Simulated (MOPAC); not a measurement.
**CH7InOSi (SMILES [OH][InH][CH2][SiH3]): PM3**

Aim: the vertical ionisation energy of CH7InOSi at PM3, from 2 runs. 

The calculation is run with MOPAC 23.2.5.

2 further runs of the same task are left out: 2 that didn't finish.

## 1. The structure to begin with

CH7InOSi: 11 atoms, total charge 0, spin state singlet. SMILES: `[OH][InH][CH2][SiH3]`. The shape was relaxed beforehand at PM3. This is one conformer, not always the lowest.

Bond lengths: O1–In2 2.044 Å, In2–C3 2.165 Å, C3–Si4 1.860 Å, O1–H5 0.942 Å, In2–H6 1.687 Å, C3–H7 1.094 Å, C3–H8 1.094 Å, Si4–H9 1.492 Å, Si4–H10 1.492 Å, Si4–H11 1.576 Å. Some angles: O1–In2–C3 116.5°, In2–C3–Si4 87.8°, O1–In2–H6 114.4°, C3–In2–H6 128.3°, In2–O1–H5 116.3°, In2–C3–H7 114.0°, In2–C3–H8 115.6°, Si4–C3–H7 115.7°, Si4–C3–H8 115.6°, C3–Si4–H9 115.5°.

## 2. The harmonic vibrations at PM3

File mol.mop:

```
THERMO(200,600,200) FORCE SINGLET PM3 AUX(PRECISION=6) THREADS=1
CH7InOSi charge 0
[OH][InH][CH2][SiH3]
O -2.513069 1 1.058622 1 0.578042 1
In -0.628825 1 0.595925 1 1.220876 1
C 0.272578 1 -1.179862 1 0.371535 1
Si 1.010053 1 -0.089838 1 -0.942613 1
H -2.904797 1 0.458869 1 -0.032996 1
H -0.090912 1 1.517802 1 2.527916 1
H -0.450600 1 -1.923015 1 0.021298 1
H 0.991316 1 -1.698537 1 1.013453 1
H 2.498884 1 0.003764 1 -0.939391 1
H 0.502892 1 -0.310297 1 -2.327914 1
H 0.478335 1 1.320083 1 -0.481009 1
```

Started as:

```
$ mopac mol.mop
```

mol.out:

```text
MOPAC v23.2.5
PM3 CALCULATION RESULTS
[...]
           Empirical Formula: C H7 O In Si  =    11 atoms
      MOLECULAR POINT GROUP   :   C1
[...]
 DIPOLE           X         Y         Z       TOTAL
 POINT-CHG.     3.101     2.645     1.347     4.292
 HYBRID        -1.160     0.327     0.695     1.392
 SUM            1.940     2.972     2.042     4.095
          GRADIENT NORM =   0.10716
[...]
          ZERO POINT ENERGY      43.511 KCAL/MOL
[...]
 FREQUENCY            86.50         O  1 -- In 2         +17.7% (353.6%)      0.9%
[...]
 FREQUENCY           134.12         In 2 -- C  3         +19.3% (412.7%)      2.2%
[...]
 FREQUENCY          1979.80         In 2 -- H  6         +99.9% (100.0%)    100.0%
[...]
 FREQUENCY          3105.65         C  3 -- H  7         +51.7% ( 74.3%)     97.4%
[...]
 FREQUENCY          3174.61         C  3 -- H  8         +52.5% ( 71.3%)     97.6%
[...]
 FREQUENCY          3947.70         O  1 -- H  5         +52.9% (100.0%)    100.0%
[...]
   TEMP. (K)   PARTITION FUNCTION   H.O.F.    ENTHALPY  HEAT CAPACITY ENTROPY
                                   KCAL/MOL   CAL/MOLE    CAL/K/MOL  CAL/K/MOL
 298.00  VIB.     0.2898D+02                  2848.0423    20.8586    16.2475
         ROT.     0.2141D+06                   888.2803     2.9808    27.3719
         INT.     0.6204D+07                  3736.3226    23.8394    43.6193
         TRA.     0.2295D+28                  1480.4672     4.9680    41.4341
         TOT.                      -29.810    5216.7898    28.8074    85.0534
 200.00  VIB.     0.6385D+01                  1152.1437    13.4712     9.4448
         ROT.     0.1177D+06                   596.1613     2.9808    26.1832
[...]
           FORCE CONSTANT IN CARTESIAN COORDINATES (Millidynes/A)
    ATOM   CHEMICAL       X               Y               Z
   NUMBER   SYMBOL  FORCE CONSTANT  FORCE CONSTANT  FORCE CONSTANT
      1       O        4.875043        7.220572        0.166777
      2      In        4.512641        4.325368        0.839759
      3       C        6.751573        4.975970        4.287811
      4      Si        3.644003        3.715421        3.928791
      5       H        2.197165        6.932982        0.091741
      6       H        0.539772        1.886332        0.163456
      7       H        2.149511        3.163471        1.289986
      8       H        4.552850        0.585258        1.480054
      9       H        1.781160        0.245699        0.590342
     10       H        0.855861        1.081544        0.677751
[...]
 * JOB ENDED NORMALLY *
[...]
```

Wall time 0.22 s (1 thread of Intel Xeon Platinum 8488C (Sapphire Rapids), shared host).

## 3. The doublet cation: the energy at PM3

File ch7inosi.mop:

```
DISP UHF 1SCF CHARGE=1 PM3 AUX(PRECISION=6) T=10M THREADS=1
CH7InOSi

O     -2.513069 1     1.058622 1     0.578042 1
In    -0.628825 1     0.595925 1     1.220876 1
C      0.272578 1    -1.179862 1     0.371535 1
Si     1.010053 1    -0.089838 1    -0.942613 1
H     -2.904797 1     0.458869 1    -0.032996 1
H     -0.090912 1     1.517802 1     2.527916 1
H     -0.450600 1    -1.923015 1     0.021298 1
H      0.991316 1    -1.698537 1     1.013453 1
H      2.498884 1     0.003764 1    -0.939391 1
H      0.502892 1    -0.310297 1    -2.327914 1
H      0.478335 1     1.320083 1    -0.481009 1
```

Started as:

```
$ mopac ch7inosi.mop
```

ch7inosi.out, shortened:

```text
MOPAC v23.2.5
PM3 CALCULATION RESULTS
[...]
           Empirical Formula: C H7 O In Si  =    11 atoms
      MOLECULAR POINT GROUP   :   C1
[...]
     SCF FIELD WAS ACHIEVED
[...]
                              SUM =        192.75215 KCAL/MOL = FINAL HEAT OF FORMATION
          TOTAL ENERGY            =       -636.51417 EV
          ELECTRONIC ENERGY       =      -1798.86983 EV
          CORE-CORE REPULSION     =       1162.35565 EV
          COSMO AREA              =        137.91 SQUARE ANGSTROMS
          COSMO VOLUME            =        131.75 CUBIC ANGSTROMS
          IONIZATION POTENTIAL    =         15.631969 EV
          ALPHA SOMO LUMO (EV)    =        -16.089 -6.897
          BETA  SOMO LUMO (EV)    =        -15.632 -9.157
          NO. OF ALPHA ELECTRONS  =         12
          NO. OF BETA  ELECTRONS  =         11
          MOLECULAR WEIGHT        =        177.9712         POINT GROUP:  C1
[...]
                             CARTESIAN COORDINATES
   1    O       -2.513069000     1.058622000     0.578042000
[...]
              NET ATOMIC CHARGES AND DIPOLE CONTRIBUTIONS
  ATOM NO.   TYPE          CHARGE      No. of ELECS.   s-Pop       p-Pop
    1          O          -0.233319        6.2333     1.76632     4.46700
    2         In           0.278126        2.7219     1.15600     1.56587
    3          C          -0.231057        4.2311     1.22889     3.00217
    4         Si           0.860177        3.1398     0.88609     2.25374
    5          H           0.223888        0.7761     0.77611
    6          H           0.111482        0.8885     0.88852
    7          H           0.117442        0.8826     0.88256
    8          H           0.127155        0.8728     0.87284
    9          H          -0.075160        1.0752     1.07516
   10          H          -0.073206        1.0732     1.07321
   11          H          -0.105529        1.1055     1.10553
 DIPOLE           X         Y         Z       TOTAL
 POINT-CHG.     3.856    -2.665    -3.406     5.794
 HYBRID        -0.753    -0.524    -0.671     1.137
 SUM            3.103    -3.190    -4.077     6.036
[...]
                    (S**2)  =    0.876235
[...]
 * JOB ENDED NORMALLY *
[...]
```

Wall time 0.06 s (1 thread of Intel Xeon Platinum 8488C (Sapphire Rapids), shared host).

## 4. Outcome

Level: PM3.

```
                                          quantity           value
                     run 2, PM3: heat of formation  -29.8 kcal/mol
            run 2, PM3: lowest harmonic wavenumber         86 cm⁻¹
           run 2, PM3: highest harmonic wavenumber       3948 cm⁻¹
                     run 2, PM3: zero-point energy    182.1 kJ/mol
                      doublet cation: total energy    -23.39146 Eh
        doublet cation: HOMO energy (over α and β)       -15.63 eV
        doublet cation: LUMO energy (over α and β)        -9.16 eV
                 doublet cation: heat of formation  192.8 kcal/mol
                              doublet cation: ⟨S²⟩           0.876
vertical ionisation energy (to the doublet cation)        9.651 eV
```

What this shows: Removing an electron at fixed nuclei costs 9.65 eV (931 kJ/mol). All 27 modes (run 2, PM3) are real, so the shape is a minimum at this level. ⟨S²⟩ (doublet cation) is 0.88 where a pure doublet has 0.75: the reference is spin-contaminated.
